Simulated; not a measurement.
**Ca3RuC: a trial structure relaxed**

Where does Ca3RuC go from the start given, cubic perovskite type (Pm-3m, No. 221)?

Program: an electronic-structure code. Level of theory: DFT PBE, scalar-relativistic, plane waves, PAW. These are calculated values, not measurements.

### Step 1. The system as given

The structure is cubic, space group Pm-3m (No. 221). The conventional cell has a = 4.637 Å, b = 4.637 Å, c = 4.637 Å, α = 90.00°, β = 90.00°, γ = 90.00°. Ca (site symmetry 4/mmm) has 2 C at 2.32 Å in its first shell of neighbours. Around Ru (site symmetry m-3m) lie 12 Ca at 3.28 Å. C (site symmetry m-3m) has 6 Ca at 2.32 Å in its first shell of neighbours.

As a file:

```
Ca Ru C
1.0
     4.63698    0.00000    0.00000
     0.00000    4.63698    0.00000
     0.00000    0.00000    4.63698
Ca Ru C
3 1 1
Direct
  0.00000 0.50000 0.50000
  0.50000 0.00000 0.50000
  0.50000 0.50000 0.00000
  0.00000 0.00000 0.00000
  0.50000 0.50000 0.50000
```

### Step 2. A first look at the start

input.yaml reads:

```yaml
crystal:
  lattice:
    - [4.636976031, 0.0, 0.0]
    - [0.0, 4.636976031, 0.0]
    - [0.0, 0.0, 4.636976031]
  atoms:
    - { symbol: Ca, position: [0.0, 0.5, 0.5] }
    - { symbol: Ca, position: [0.5, 0.0, 0.5] }
    - { symbol: Ca, position: [0.5, 0.5, 0.0] }
    - { symbol: Ru, position: [0.0, 0.0, 0.0] }
    - { symbol: C, position: [0.5, 0.5, 0.5] }
basis:
  ecutwfc: 420
kpoints:
  mp_grid: { grid: [4, 4, 4] }
hamiltonian:
  xc: pbe
scf:
  occupations: { method: gaussian, width: 0.1 }
  lower_state_search: "off"
output:
  forces: true
  stress: true
  eigenvalues: true
```

The run is started by

```sh
$ dft run input.yaml --threads 1 --pin off --max-ram 2560MiB --backend cpu --events-out ev --progress --plain --runs-dir out
```

Output, shortened:

```text
[...]
SCF converged after 7 iterations
Free energy (F): -11576.445250 eV
[...]
E sigma→0 (E₀):  -11576.420281 eV
Entropy (-TS):   -0.049939 eV (-9.988 meV/atom)
Fermi energy:    9.661334 eV
[...]
--- Forces (eV/Å), atoms counted from 1 ---
  atom   1  Ca     0.00000000     0.00000000    -0.00000000
  atom   2  Ca    -0.00000000    -0.00000000    -0.00000000
  atom   3  Ca     0.00000000     0.00000000    -0.00000000
  atom   4  Ru    -0.00000000     0.00000000     0.00000000
  atom   5  C      0.00000000     0.00000000     0.00000000
[...]
--- Stress (GPa, compression-positive) ---
       10.112503       0.000000       0.000000
        0.000000      10.112503       0.000000
        0.000000       0.000000      10.112503
  P = ⅓ Tr σ = 10.1125 GPa (101.125 kbar)
--- Band table (eV; the first three rows and the last of 10) ---
[...]
```

It took 1.5 s on 1 thread of Arm Neoverse V2, shared host; peak memory 0.33 GiB.

Read-out: pressure 10.1 GPa, largest force 0.00 eV/Å, gap on this mesh none (metal). Stress or forces are large, so a loose relaxation on a coarse mesh comes first.

### Step 3. A loose first relaxation

Edit input.yaml of step 2 so:

```diff
@@ -24 +24,6 @@
   eigenvalues: true
+relax:
+  adjacent_minimum: "off"
+  f_tol: 0.04
+  max_steps: 70
+  cell: { stress_tol: 0.4 }
```

The run is started by

```sh
$ dft run input.yaml --threads 1 --pin off --max-ram 2560MiB --backend cpu --events-out ev --progress --plain --runs-dir out
```

Output:

```text
Warning: RAYON_NUM_THREADS=1 ignored (pool sized by the plan → 1); use --threads N
Engine: dft, aarch64-unknown-linux-gnu
Pseudopotentials: kind: paw
Pseudopotential: Ca, paw, valence charge 10, recommended cutoff 420 eV (normal), Ca.paw
Pseudopotential: Ru, paw, valence charge 16, recommended cutoff 420 eV (normal), Ru.paw
Pseudopotential: C, paw, valence charge 4, recommended cutoff 420 eV (normal), C.paw
Functional definition: PBE
  parameter kappa = 0.804
  parameter beta = 0.06672455060314922
  exchange = pbe_x(kappa = kappa, mu = beta*pi^2/3)
  correlation = pbe_c(beta = beta)
Crystal: 5 atoms, lattice volume = 99.702 Å³
Basis set: ecut = 420 eV, 1935 PW (Γ), exchange–correlation on 64×64×64 points (8 copies of the dense FFT grid, shifted against one another)
Bands: 30, of which v1, the nominal top of the filled ones, is band 25 counted from 1 (24 counted from 0)
Symmetry: 48 space group operations
Space group: Pm-3m (ITA 221), of the structure as read, at distance tolerance 4.6e-5 Å
k-points: 10 of 64
Non-local potential: Ca, projectors of the file, l = 0: 3, l = 1: 2, l = 2: 2
Non-local potential: Ru, projectors of the file, l = 0: 3, l = 1: 2, l = 2: 2, l = 3: 1
Non-local potential: C, projectors of the file, l = 0: 2, l = 1: 2, l = 2: 1
PAW form: soft (Blöchl's): semilocal exchange-correlation on the pseudo side does not see the compensation charge
PAW one-centre angular grid: Ca, 110 points (default); XC on 64 Gauss nodes
PAW one-centre angular grid: Ru, 590 points (default); XC on 64 Gauss nodes
PAW one-centre angular grid: C, 110 points (default); XC on 64 Gauss nodes
Initial density: superposition of atomic densities (neutral atoms: chi_scale 0, normalization atom), corrected by the library's trained network
Initial wavefunctions: pseudopotential atomic-orbital guess
Functional: x = pbe(κ = 0.804, μ = 0.2195149727645171), c = pbe(β = 0.06672455060314922)
SCF iter   1: F=—  HF=-11576.475488 eV  |F-HF|=—  |Δ(HF+E_count)|=         —  Δρ=1.86e-2  dr2=8.25e-1  ethr=1.77e-3  ⟨swp⟩=6.0  Hψ=1261  notcnv=0
preconditioner: auto → Kerker (q_TF=auto, 2.432 Å⁻¹)  [metal: Δε(μ)=0.028 eV  Ē_g=12.884 eV  σ=0.100 eV  W_gap=0.15  n_scr=26 (ndim 8)  ℏωp=22.3 eV  f_vac=0.000  D(μ)=7.48/eV (n_scr^D=80)]
SCF iter   2: F=—  HF=-11576.448273 eV  |F-HF|=—  |Δ(HF+E_count)|=   2.72e-2  Δρ=5.72e-3  dr2=8.12e-2  ethr=1.65e-3  ⟨swp⟩=1.0  Hψ=380  notcnv=0
SCF iter   3: F=—  HF=-11576.445176 eV  |F-HF|=—  |Δ(HF+E_count)|=   3.10e-3  Δρ=1.35e-3  dr2=3.25e-3  ethr=1.62e-4  ⟨swp⟩=1.0  Hψ=299  notcnv=0
SCF iter   4: F=—  HF=-11576.445157 eV  |F-HF|=—  |Δ(HF+E_count)|=   1.84e-5  Δρ=3.13e-4  dr2=7.61e-5  ethr=6.50e-6  ⟨swp⟩=1.4  Hψ=311  notcnv=0
SCF iter   5: F=—  HF=-11576.445250 eV  |F-HF|=—  |Δ(HF+E_count)|=   9.27e-5  Δρ=7.14e-5  dr2=6.40e-6  ethr=1.52e-7  ⟨swp⟩=2.1  Hψ=488  notcnv=0
SCF iter   6: F=—  HF=-11576.445250 eV  |F-HF|=—  |Δ(HF+E_count)|=   2.29e-8  Δρ=2.71e-5  dr2=1.37e-6  ethr=1.28e-8  ⟨swp⟩=2.3  Hψ=410  notcnv=0
SCF iter   7: F=-11576.445250 eV  HF=-11576.445250 eV  |F-HF|=3.20e-8  |Δ(HF+E_count)|=   7.06e-8  Δρ=6.44e-6  dr2=6.28e-8  ethr=2.00e-10  ⟨swp⟩=4.3  Hψ=1263  notcnv=0
SCF 1 converged in 7 iterations: F = -11576.445250 eV  dr2 = 6.28e-8
relax step   1: F+E_penalty+E_count = -11576.44524984 eV  Δ(F+E_penalty+E_count) = +0.000e0 eV  max|allowed force component| = 2.551e-29 eV/Å  Δτ_max = 0.0000 Å  P = +10.113 GPa  Ω = 99.702 Å³  (7 SCF iters, dr2 threshold 1.00e-7 eV, accepted)
Crystal: 5 atoms, lattice volume = 115.006 Å³
Basis set: ecut = 420 eV, 2301 PW (Γ), exchange–correlation on 64×64×64 points (8 copies of the dense FFT grid, shifted against one another)
Initial density: handed on by an earlier stage of this run
Initial wavefunctions: those handed on with the density
SCF iter   1: F=—  HF=-11578.081215 eV  |F-HF|=—  |Δ(HF+E_count)|=         —  Δρ=7.29e-2  dr2=1.83e1  ethr=3.10e-3  ⟨swp⟩=7.0  Hψ=1235  notcnv=0
preconditioner: auto → Kerker (q_TF=auto, 2.375 Å⁻¹)  [metal: Δε(μ)=0.072 eV  Ē_g=12.897 eV  σ=0.100 eV  W_gap=0.39  n_scr=26 (ndim 8)  ℏωp=20.8 eV  f_vac=0.000  D(μ)=3.96/eV (n_scr^D=26)]
SCF iter   2: F=—  HF=-11576.919121 eV  |F-HF|=—  |Δ(HF+E_count)|=    1.16e0  Δρ=7.71e-3  dr2=8.43e-2  ethr=3.10e-3  ⟨swp⟩=2.1  Hψ=500  notcnv=0  defer=2
SCF iter   3: F=—  HF=-11576.911981 eV  |F-HF|=—  |Δ(HF+E_count)|=   7.14e-3  Δρ=3.78e-3  dr2=1.41e-2  ethr=1.69e-4  ⟨swp⟩=1.7  Hψ=400  notcnv=0
SCF iter   4: F=—  HF=-11576.910962 eV  |F-HF|=—  |Δ(HF+E_count)|=   1.02e-3  Δρ=1.25e-3  dr2=2.65e-3  ethr=2.82e-5  ⟨swp⟩=2.1  Hψ=508  notcnv=0
SCF iter   5: F=—  HF=-11576.910586 eV  |F-HF|=—  |Δ(HF+E_count)|=   3.76e-4  Δρ=4.41e-4  dr2=3.61e-4  ethr=5.29e-6  ⟨swp⟩=2.0  Hψ=406  notcnv=0
SCF iter   6: F=—  HF=-11576.910723 eV  |F-HF|=—  |Δ(HF+E_count)|=   1.38e-4  Δρ=2.35e-4  dr2=1.44e-4  ethr=7.23e-7  ⟨swp⟩=2.0  Hψ=356  notcnv=0
SCF iter   7: F=—  HF=-11576.910718 eV  |F-HF|=—  |Δ(HF+E_count)|=   4.76e-6  Δρ=4.07e-5  dr2=3.64e-6  ethr=2.89e-7  ⟨swp⟩=1.0  Hψ=300  notcnv=0
SCF iter   8: F=-11576.910718 eV  HF=-11576.910718 eV  |F-HF|=2.44e-7  |Δ(HF+E_count)|=   6.93e-8  Δρ=1.29e-5  dr2=3.85e-7  ethr=1.00e-9  ⟨swp⟩=5.3  Hψ=1130  notcnv=0
SCF 2 converged in 8 iterations: F = -11576.910718 eV  dr2 = 3.85e-7
relax step   2: F+E_penalty+E_count = -11576.91071806 eV  Δ(F+E_penalty+E_count) = -4.655e-1 eV  max|allowed force component| = 6.584e-29 eV/Å  Δτ_max = 0.0000 Å  P = +0.737 GPa  Ω = 115.006 Å³  energy of the carried Pulay correction = -5.514e-3 eV  (8 SCF iters, dr2 threshold 5.00e-7 eV, accepted)
Crystal: 5 atoms, lattice volume = 116.410 Å³
iter 1 solved again at ethr=5.46e-4 eV; its pass at ethr=3.10e-3 eV (dr2=2.73e-1 eV) is discarded
SCF iter   1: F=—  HF=-11576.923570 eV  |F-HF|=—  |Δ(HF+E_count)|=         —  Δρ=9.08e-3  dr2=2.77e-1  ethr=5.46e-4  ⟨swp⟩=1.0  Hψ=1472  notcnv=0
preconditioner: auto → Kerker (q_TF=auto, 2.370 Å⁻¹)  [metal: Δε(μ)=0.040 eV  Ē_g=3.335 eV  σ=0.100 eV  W_gap=0.22  n_scr=26 (ndim 8)  ℏωp=14.6 eV  f_vac=0.000  D(μ)=11.20/eV (n_scr^D=146)]
SCF iter   2: F=—  HF=-11576.915083 eV  |F-HF|=—  |Δ(HF+E_count)|=   8.49e-3  Δρ=3.30e-3  dr2=3.76e-2  ethr=5.46e-4  ⟨swp⟩=1.0  Hψ=300  notcnv=0
SCF iter   3: F=—  HF=-11576.913821 eV  |F-HF|=—  |Δ(HF+E_count)|=   1.26e-3  Δρ=7.76e-4  dr2=3.05e-4  ethr=7.52e-5  ⟨swp⟩=1.0  Hψ=300  notcnv=0
SCF iter   4: F=—  HF=-11576.914033 eV  |F-HF|=—  |Δ(HF+E_count)|=   2.12e-4  Δρ=1.13e-4  dr2=1.01e-5  ethr=6.10e-7  ⟨swp⟩=2.2  Hψ=419  notcnv=0
SCF iter   5: F=—  HF=-11576.914034 eV  |F-HF|=—  |Δ(HF+E_count)|=   9.16e-7  Δρ=4.89e-5  dr2=4.26e-6  ethr=2.02e-8  ⟨swp⟩=2.1  Hψ=490  notcnv=0
SCF iter   6: F=-11576.914033 eV  HF=-11576.914033 eV  |F-HF|=1.01e-8  |Δ(HF+E_count)|=   9.44e-8  Δρ=9.14e-6  dr2=5.92e-8  ethr=1.00e-9  ⟨swp⟩=3.5  Hψ=1223  notcnv=0
SCF 3 converged in 6 iterations: F = -11576.914033 eV  dr2 = 5.92e-8
relax step   3: F+E_penalty+E_count = -11576.91403342 eV  Δ(F+E_penalty+E_count) = -3.315e-3 eV  max|allowed force component| = 7.699e-29 eV/Å  Δτ_max = 0.0000 Å  P = +0.131 GPa  Ω = 116.410 Å³  energy of the carried Pulay correction = -5.981e-3 eV  (6 SCF iters, dr2 threshold 5.00e-7 eV, accepted)
Basis set: ecut = 420 eV, 2301 PW (Γ), exchange–correlation on 72×72×72 points (8 copies of the dense FFT grid, shifted against one another)
Initial wavefunctions: pseudopotential atomic-orbital guess (no wavefunctions were taken with the density)
iter 1 solved again at ethr=6.35e-6 eV; its pass at ethr=3.10e-3 eV (dr2=3.17e-3 eV) is discarded
SCF iter   1: F=—  HF=-11576.924479 eV  |F-HF|=—  |Δ(HF+E_count)|=         —  Δρ=5.45e-4  dr2=1.95e-4  ethr=6.35e-6  ⟨swp⟩=2.6  Hψ=1890  notcnv=0
preconditioner: auto → Kerker (q_TF=auto, 2.370 Å⁻¹)  [metal: Δε(μ)=0.038 eV  Ē_g=3.294 eV  σ=0.100 eV  W_gap=0.20  n_scr=26 (ndim 8)  ℏωp=14.6 eV  f_vac=0.000  D(μ)=12.91/eV (n_scr^D=178)]
SCF iter   2: F=—  HF=-11576.925123 eV  |F-HF|=—  |Δ(HF+E_count)|=   6.43e-4  Δρ=2.76e-4  dr2=3.56e-5  ethr=3.91e-7  ⟨swp⟩=2.1  Hψ=406  notcnv=0
SCF iter   3: F=—  HF=-11576.925483 eV  |F-HF|=—  |Δ(HF+E_count)|=   3.60e-4  Δρ=4.55e-5  dr2=4.80e-7  ethr=7.12e-8  ⟨swp⟩=2.0  Hψ=395  notcnv=0
SCF iter   4: F=—  HF=-11576.925490 eV  |F-HF|=—  |Δ(HF+E_count)|=   6.58e-6  Δρ=1.43e-5  dr2=1.01e-7  ethr=9.61e-10  ⟨swp⟩=2.0  Hψ=476  notcnv=0
SCF iter   5: F=—  HF=-11576.925490 eV  |F-HF|=—  |Δ(HF+E_count)|=   2.82e-7  Δρ=1.77e-6  dr2=5.33e-9  ethr=2.03e-10  ⟨swp⟩=2.0  Hψ=422  notcnv=0
SCF iter   6: F=-11576.925490 eV  HF=-11576.925490 eV  |F-HF|=2.05e-9  |Δ(HF+E_count)|=   2.18e-9  Δρ=9.76e-7  dr2=2.37e-9  ethr=6.40e-12  ⟨swp⟩=4.7  Hψ=1021  notcnv=0
SCF 4 converged in 6 iterations: F = -11576.925490 eV  dr2 = 2.37e-9
relax step   4: F+E_penalty+E_count = -11576.92548996 eV  Δ(F+E_penalty+E_count) = -1.146e-2 eV  max|allowed force component| = 7.068e-29 eV/Å  Δτ_max = 0.0000 Å  P = +0.261 GPa  Ω = 116.410 Å³  stress off target by 2.61e-1 GPa  SCF on the basis re-selected at this cell (its energy is not comparable with the rows above)  (6 SCF iters)
basis re-selected at this cell: Δ(F+E_penalty+E_count) = -1.146e-2 eV, ΔP = +0.130 GPa vs the last step (what re-selecting the basis moved, of the pressure what is left beyond the Pulay correction that the steps carried, after the strain that the cell walked since its last selection, with what the two solves' SCF thresholds leave and, on support functions, any second-order correction that the steps lacked; it is no measure of the basis error at this ecutwfc). The dense FFT grid was sized anew with the basis: this SCF ran on 36×36×36 points, the steps before it on 32×32×32, so part of this shift can come from that change (see relax.cell in the input reference). This SCF's stress stands 2.61e-1 GPa from its target on what of the cell is left free (relax.cell.stress_tol is 4.00e-1 GPa) and its largest allowed force component is 7.07e-29 eV/Å (relax.f_tol is 4.00e-2 eV/Å): within both
SCF converged after 6 iterations
Free energy (F): -11576.925490 eV
Harris-Foulkes:  -11576.925490 eV  (|F-HF|=2.05e-9)
Internal energy: -11576.861122 eV  (E = F + TS)
E sigma→0 (E₀):  -11576.893306 eV
Entropy (-TS):   -0.064368 eV (-12.874 meV/atom)
Fermi energy:    7.917065 eV
--- Per-component energies (eV) ---
  E_band       = -638.324863
  E_kinetic    = 1438.079724
  E_local      = -4348.844344  (includes V_loc(G=0)·N_el)
  E_nonlocal   = 567.151620
  E_hartree    = 1469.085401
  E_xc         = -647.454040
  E_vxc        = -808.256330  (∫ρ·V_xc dr)
  E_paw        = -6136.508575  (= ΣΔE_a)
  E_vpaw       = -424.627872  (= ΣTr[D̂ρ^β])
  E_aug_tail   = -0.000184  (compensation charges beyond the density's cutoff)
  E_ewald      = -3918.370723
  E_smearing   = -0.064368  (= −TS)
  E_closure    = 0.000000  (closes the sum)
  Σ components = -11576.925490   (vs F -11576.925490, Δ=0.00e0)
--- Forces (eV/Å), atoms counted from 1 ---
  atom   1  Ca    -0.00000000     0.00000000    -0.00000000
  atom   2  Ca     0.00000000     0.00000000    -0.00000000
  atom   3  Ca     0.00000000     0.00000000    -0.00000000
  atom   4  Ru    -0.00000000     0.00000000     0.00000000
  atom   5  C      0.00000000     0.00000000    -0.00000000
  max |Σ_I F_I| component: 1.09e-28 eV/Å
--- Stress (GPa, compression-positive) ---
        0.261017       0.000000       0.000000
        0.000000       0.261017      -0.000000
        0.000000      -0.000000       0.261017
  P = ⅓ Tr σ = 0.2610 GPa (2.610 kbar)
--- Band table (eV; the first three rows and the last of 10) ---
  k-point 0: bands = ["-63.0486", "-33.0798", "-33.0798", "-33.0798", "-31.9619", "-31.8868", "-31.8868", "-13.1763", "-13.1763", "-13.1763", "-13.0015", "-13.0015", "-13.0015", "-12.7959", "-12.7959", "-12.7959", "-1.0445", "4.9276", "6.8295", "6.8295", "7.3941", "7.3941", "7.3941", "7.9243", "7.9243", "7.9243", "10.6564", "10.6564", "10.6564", "10.9902"]
  k-point 1: bands = ["-63.0486", "-33.0803", "-33.0798", "-33.0798", "-31.9520", "-31.8962", "-31.8867", "-13.1487", "-13.1487", "-13.1391", "-13.0117", "-13.0117", "-13.0053", "-12.8544", "-12.8145", "-12.8145", "-0.8227", "5.1781", "6.8700", "6.9840", "7.2642", "7.2642", "7.4613", "7.4841", "8.0861", "8.0861", "9.7016", "10.2626", "10.2626", "10.5716"]
  k-point 2: bands = ["-63.0486", "-33.0808", "-33.0798", "-33.0798", "-31.9360", "-31.9117", "-31.8866", "-13.1096", "-13.1096", "-13.0749", "-13.0324", "-13.0324", "-13.0092", "-12.9396", "-12.8342", "-12.8342", "-0.5756", "5.2663", "7.1479", "7.1596", "7.1596", "7.3090", "7.4008", "7.5335", "8.0745", "8.2654", "8.2654", "9.8671", "9.8671", "10.4772"]
  k-point 9: bands = ["-63.0486", "-33.0801", "-33.0801", "-33.0801", "-31.9113", "-31.9113", "-31.9113", "-13.3293", "-13.1810", "-13.1810", "-13.1810", "-12.8934", "-12.8934", "-12.8934", "-12.7293", "-12.7293", "0.3523", "5.6868", "5.6868", "5.6868", "6.9787", "7.6373", "7.6373", "7.6373", "7.8804", "7.8804", "9.2371", "9.2371", "9.2371", "11.9208"]
--- Relaxed structure (3 steps of the walk, 3 accepted, 1 SCFs on fresh bases) ---
  F+E_penalty+E_count = -11576.92548996 eV   max|allowed force component| = 7.068e-29 eV/Å   (the final SCF, on the basis selected at the relaxed cell)
  cell:  # Å, volume = 116.4099 Å³
    - [4.882736551481195, -1.1234591342258875e-33, 1.6691392851356043e-33]
    - [-1.1234591342258875e-33, 4.882736551481195, 0.0]
    - [1.5407439555097887e-33, -3.209883240645393e-35, 4.882736551481195]
  atoms:
    - { symbol: Ca, position: [-2.632661268405879e-35, 0.49999999999999994, 0.49999999999999994] }
    - { symbol: Ca, position: [0.49999999999999994, 7.225216628610446e-36, 0.49999999999999994] }
    - { symbol: Ca, position: [0.49999999999999994, 0.49999999999999994, -4.110153172005095e-37] }
    - { symbol: Ru, position: [5.230710720731511e-35, -6.727671770627612e-36, 1.3195754920186211e-36] }
    - { symbol: C, position: [0.49999999999999994, 0.49999999999999994, 0.49999999999999994] }
```

Wall time 6.7 s (1 thread of Arm Neoverse V2, shared host); peak memory 0.36 GiB.

Step by step:

```csv
step,energy from step 1 (eV/cell),largest force component (eV/Å),pressure (GPa),volume (Å³)
1,0.0000,0.0000,10.11,99.70
2,-0.4655,0.0000,0.74,115.01
3,-0.4688,0.0000,0.13,116.41
4,-0.4802,0.0000,0.26,116.41
```

Step 1 is the start. Step 4 repeats the geometry before it on a plane-wave basis chosen anew for that cell, so its energy need not be comparable with the rows above.

|  | before | after | change |
| --- | --- | --- | --- |
| a (Å) | 4.637 | 4.883 | +5.3 % |
| b (Å) | 4.637 | 4.883 | +5.3 % |
| c (Å) | 4.637 | 4.883 | +5.3 % |
| volume (Å³/atom) | 19.94 | 23.28 | +16.8 % |
| shortest distance (Å) | 2.318 | 2.441 | +5.3 % |
| space group (0.01 Å) | Pm-3m | Pm-3m | same |

Forces and stress were held to the start's 48 operations: a distortion of lower symmetry was not tested.

(Part 1 of 2 ends here.)
